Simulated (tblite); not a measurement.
**BH3S2O (SMILES OB(S)S): levels of theory compared**

Wanted: a comparison of 3 runs (IPEA1-xTB, GFN2-xTB, GFN1-xTB) of BH3S2O. 

The calculation is run with tblite 0.8.0.

12 further runs of the same task are left out: 12 set aside as unsound or not needed.

### Step 1. The structure to begin with

The species is BH3S2O (7 atoms), meant as a singlet with charge 0. As SMILES, `OB(S)S`. The O1–H5 distance was set to 1.247 Å, away from the relaxed value.

Bond lengths: O1–B2 1.356 Å, B2–S3 1.814 Å, B2–S4 1.821 Å, S3–H6 1.342 Å, S4–H7 1.344 Å. Angles: O1–B2–S3 115.7°, O1–B2–S4 125.4°, S3–B2–S4 118.9°, B2–S3–H6 96.4°, B2–S4–H7 97.8°. A long bond or contact: O1–H5 1.247 Å.

### Step 2. Energy and gradient at IPEA1-xTB (run 1)

The input, input.xyz:

```xyz
7

O     -1.122859     0.625021     0.657158
B      0.066941    -0.011379     0.526658
S      0.932541    -0.384479     2.076458
S      0.832741    -0.502779    -1.050642
H     -1.708400     0.874500    -0.414600
H      1.996741    -0.976879     1.513858
H     -0.125559    -0.037479    -1.870342
```

The input, script.py:

```python
# IPEA1-xTB energy and gradient with ASE
import json
import numpy as np
from ase.io import read
from tblite.ase import TBLite
from ase.units import Hartree
from ase.units import Debye

atoms = read("input.xyz")
start = atoms.get_positions()

atoms.calc = TBLite(method="IPEA1-xTB", accuracy=0.1, spin_polarization=1.0)
print(f"Potential energy: {atoms.get_potential_energy() / Hartree:.6f} Eh")
print(f"Dipole: {np.linalg.norm(atoms.get_dipole_moment()) / Debye:.4f} D")
for a, q in zip(atoms, atoms.get_charges()):
    print(f"{a.symbol}{a.index + 1} {q:+.4f}")
print("Forces (eV/angstrom):")
for a, F in zip(atoms, atoms.get_forces()):
    print(f"{a.symbol:<2} {F[0]:11.6f} {F[1]:11.6f} {F[2]:11.6f}")
json.dump(dict(energy=atoms.get_potential_energy(), forces=atoms.get_forces().tolist(), dipole=atoms.get_dipole_moment().tolist(), charges=atoms.get_charges().tolist(),
               symbols=atoms.get_chemical_symbols(), start=start.tolist(), final=atoms.positions.tolist()), open("results.json", "w"))
```

On the command line:

```console
$ python script.py
```

The program printed:

```text
------------------------------------------------------------
  cycle        total energy    energy error   density error
------------------------------------------------------------
      1     -15.34926001562  -1.5441564E+01   3.3598290E-01
      2     -15.51267132122  -1.6341131E-01   1.8735518E-01
      3     -15.54134443241  -2.8673111E-02   1.0349007E-01
      4     -15.55892116005  -1.7576728E-02   1.9503207E-02
      5     -15.56062058563  -1.6994256E-03   4.1604585E-03
      6     -15.56071351085  -9.2925226E-05   1.0662523E-03
      7     -15.56072027585  -6.7649993E-06   2.5904653E-04
      8     -15.56072074522  -4.6936202E-07   1.0956480E-04
      9     -15.56072079913  -5.3917152E-08   2.6482710E-05
     10     -15.56072080196  -2.8248941E-09   1.8112693E-06
------------------------------------------------------------

 total:                                   0.012 sec
Potential energy: -15.560721 Eh
Dipole: 3.1799 D
O1 -0.2674
B2 +0.0736
S3 -0.1528
S4 -0.1961
H5 +0.2568
H6 +0.1564
H7 +0.1295
Forces (eV/angstrom):
O    -2.031555    0.697747   -6.696071
B    -1.172885    0.646022    0.480283
S     0.529647   -0.317114   -0.693507
S    -0.865679    0.440300   -0.386184
H     3.457036   -1.465467    6.439084
H    -0.604952    0.343511    0.445464
H     0.688388   -0.344999    0.410930
```

Wall time 1.3 s (1 thread of Intel Xeon at 2.70GHz, shared host).

### Step 3. Energy and gradient at GFN2-xTB (run 2)

The input, run.py:

```python
import json
import numpy as np
from tblite.interface import Calculator

symbols = ["O", "B", "S", "S", "H", "H", "H"]
numbers = np.array([8, 5, 16, 16, 1, 1, 1])
positions = np.array([  # bohr
    [-2.121896, 1.181119, 1.241849],
    [0.126500, -0.021503, 0.995239],
    [1.762247, -0.726560, 3.923937],
    [1.573652, -0.950115, -1.985426],
    [-3.228408, 1.652565, -0.783480],
    [3.773294, -1.846034, 2.860777],
    [-0.237272, -0.070825, -3.534434],
])

calc = Calculator("GFN2-xTB", numbers, positions, charge=0, uhf=0)
calc.set("accuracy", 0.1)
sp = calc.singlepoint()

print(f"Total energy: {sp.get('energy') * 2625.4996:.8f} kJ/mol")
eps = np.atleast_2d(sp.get("orbital-energies")) * 27.211386
occ = np.atleast_2d(sp.get("orbital-occupations"))
filled = occ.sum(axis=0) if eps.shape[0] == 1 else occ[0]
homo = np.nonzero(filled > 0.5)[0].max()
print(f"HOMO {eps[0, homo]:.4f} eV")
if homo + 1 < eps.shape[1]:
    print(f"LUMO {eps[0, homo + 1]:.4f} eV, gap {eps[0, homo + 1] - eps[0, homo]:.4f} eV")
mu = sp.get("dipole") * 2.541746
print(f"Dipole moment: {np.linalg.norm(mu):.4f} D, components " + " ".join(f"{c:.4f}" for c in mu))
q = sp.get("charges")
g = sp.get("gradient")
print("atom     charge      dE/dx        dE/dy        dE/dz   (Eh/bohr)")
for i, s in enumerate(symbols):
    print(f"{s:<2}{i + 1:<3} {q[i]:9.4f} {g[i, 0]:12.7f} {g[i, 1]:12.7f} {g[i, 2]:12.7f}")
print(f"gradient norm {np.linalg.norm(g):.6f} Eh/bohr")
out = {k: np.asarray(sp.get(k)).tolist() for k in ("energy", "gradient", "charges", "dipole", "orbital-energies", "orbital-occupations")}
out.update(symbols=symbols, positions=(positions * 0.529177210903).tolist())
json.dump(out, open("results.json", "w"))
```

On the command line:

```console
$ python run.py
```

The program printed:

```text
------------------------------------------------------------
  cycle        total energy    energy error   density error
------------------------------------------------------------
      1     -13.11456472827  -1.3163502E+01   2.8733594E-01
      2     -13.28049867820  -1.6593395E-01   1.8590425E-01
      3     -13.32109104283  -4.0592365E-02   1.0112370E-01
      4     -13.35284817683  -3.1757134E-02   4.4111495E-02
      5     -13.36090000130  -8.0518245E-03   9.4573193E-03
      6     -13.36093305602  -3.3054719E-05   5.1807990E-03
      7     -13.36098951394  -5.6457920E-05   2.3978634E-03
      8     -13.36101244126  -2.2927314E-05   4.0372355E-04
      9     -13.36101237968   6.1572102E-08   2.5223478E-04
     10     -13.36101264592  -2.6624057E-07   7.2281526E-05
     11     -13.36101261599   2.9934023E-08   7.7757679E-05
     12     -13.36101265358  -3.7590359E-08   1.1510852E-05
     13     -13.36101265417  -5.9345417E-10   1.4830046E-06
------------------------------------------------------------

 total:                                   0.004 sec
Total energy: -35079.33337913 kJ/mol
HOMO -10.7063 eV
LUMO -6.1697 eV, gap 4.5366 eV
Dipole moment: 3.5426 D, components -1.8370 0.8138 -2.9177
atom     charge      dE/dx        dE/dy        dE/dz   (Eh/bohr)
O 1     -0.4222    0.0240674   -0.0080577    0.0830592
B 2      0.4333    0.0167836   -0.0091068   -0.0042603
S 3     -0.2902   -0.0032547    0.0018737    0.0029593
S 4     -0.3400    0.0044947   -0.0022165    0.0034586
H 5      0.2902   -0.0424662    0.0179816   -0.0795003
H 6      0.1745    0.0039594   -0.0022176   -0.0024257
H 7      0.1543   -0.0035842    0.0017432   -0.0032908
gradient norm 0.128398 Eh/bohr
```

Wall time 0.17 s (1 thread of Intel Xeon at 2.70GHz, shared host).

### Step 4. Energy and gradient at GFN1-xTB (run 3)

The input, start.xyz:

```xyz
7

O     -1.122859     0.625021     0.657158
B      0.066941    -0.011379     0.526658
S      0.932541    -0.384479     2.076458
S      0.832741    -0.502779    -1.050642
H     -1.708400     0.874500    -0.414600
H      1.996741    -0.976879     1.513858
H     -0.125559    -0.037479    -1.870342
```

The input, xtb_job.py:

```python
import json
import numpy as np
from tblite.interface import Calculator
from tblite.interface import symbols_to_numbers

symbols = list(map(str, np.loadtxt("start.xyz", skiprows=2, usecols=0, dtype=str, ndmin=1)))
numbers = np.array(symbols_to_numbers(symbols))
positions = np.loadtxt("start.xyz", skiprows=2, usecols=(1, 2, 3), ndmin=2) / 0.529177210903

tb = Calculator("GFN1-xTB", numbers, positions, charge=0, uhf=0)
tb.set("verbosity", 0)
tb.set("accuracy", 0.1)
wfn = tb.singlepoint()

print(f"Total energy: {wfn.get('energy') * 627.5095:.8f} kcal/mol")
eps = np.atleast_2d(wfn.get("orbital-energies")) * 27.211386
occ = np.atleast_2d(wfn.get("orbital-occupations"))
filled = occ.sum(axis=0) if eps.shape[0] == 1 else occ[0]
homo = np.nonzero(filled > 0.5)[0].max()
print(f"HOMO {eps[0, homo]:.4f} eV")
if homo + 1 < eps.shape[1]:
    print(f"LUMO {eps[0, homo + 1]:.4f} eV, gap {eps[0, homo + 1] - eps[0, homo]:.4f} eV")
mu = wfn.get("dipole") * 2.541746
print(f"dipole: {np.linalg.norm(mu):.4f} D, components " + " ".join(f"{c:.4f}" for c in mu))
q = wfn.get("charges")
g = wfn.get("gradient")
print("atom     charge      dE/dx        dE/dy        dE/dz   (Eh/bohr)")
for i, s in enumerate(symbols):
    print(f"{s:<2}{i + 1:<3} {q[i]:9.4f} {g[i, 0]:12.7f} {g[i, 1]:12.7f} {g[i, 2]:12.7f}")
print(f"gradient norm {np.linalg.norm(g):.6f} Eh/bohr")
out = {k: np.asarray(wfn.get(k)).tolist() for k in ("energy", "gradient", "charges", "dipole", "orbital-energies", "orbital-occupations")}
out.update(symbols=symbols, positions=(positions * 0.529177210903).tolist())
json.dump(out, open("results.json", "w"))
```

On the command line:

```console
$ python xtb_job.py
```

The program printed:

```text
Total energy: -9528.69921716 kcal/mol
HOMO -10.8875 eV
LUMO -5.7694 eV, gap 5.1181 eV
dipole: 3.2871 D, components -0.9016 0.3051 -3.1463
atom     charge      dE/dx        dE/dy        dE/dz   (Eh/bohr)
O 1     -0.5313    0.0530907   -0.0226359    0.0968277
B 2      0.4468   -0.0099408    0.0051183   -0.0026126
S 3     -0.2161   -0.0038927    0.0026037    0.0101570
S 4     -0.2558    0.0107652   -0.0058007   -0.0011859
H 5      0.3190   -0.0515300    0.0219540   -0.0941157
H 6      0.1241    0.0071725   -0.0039975   -0.0039737
H 7      0.1133   -0.0056649    0.0027581   -0.0050968
gradient norm 0.158929 Eh/bohr
```

Wall time 0.21 s (1 thread of Intel Xeon at 2.70GHz, shared host).

### Step 5. All runs side by side

```csv
run,level,spin polarization,energy (Eh),dipole moment (D),largest force (eV/Å),wall time
1,IPEA1-xTB,1,-15.560721,3.18,7.454,1.3 s
2,GFN2-xTB,–,-13.361013,3.54,4.726,0.17 s
3,GFN1-xTB,–,-15.184948,3.29,5.796,0.21 s
```

### Step 6. Summary of results

```
                       quantity         value
            run 3: total energy  -15.18495 Eh
           run 3: dipole moment        3.29 D
             run 3: HOMO energy     -10.89 eV
             run 3: LUMO energy      -5.77 eV
           run 3: HOMO–LUMO gap       5.12 eV
run 3: largest force on an atom    5.796 eV/Å
```

What this shows: The dipole moment (its size) runs from 3.18 D (IPEA1-xTB) to 3.54 D (GFN2-xTB). Force-field and semi-empirical energies have zeros of their own, so their totals don't compare. All runs together took 1.7 s, the longest 1.3 s.
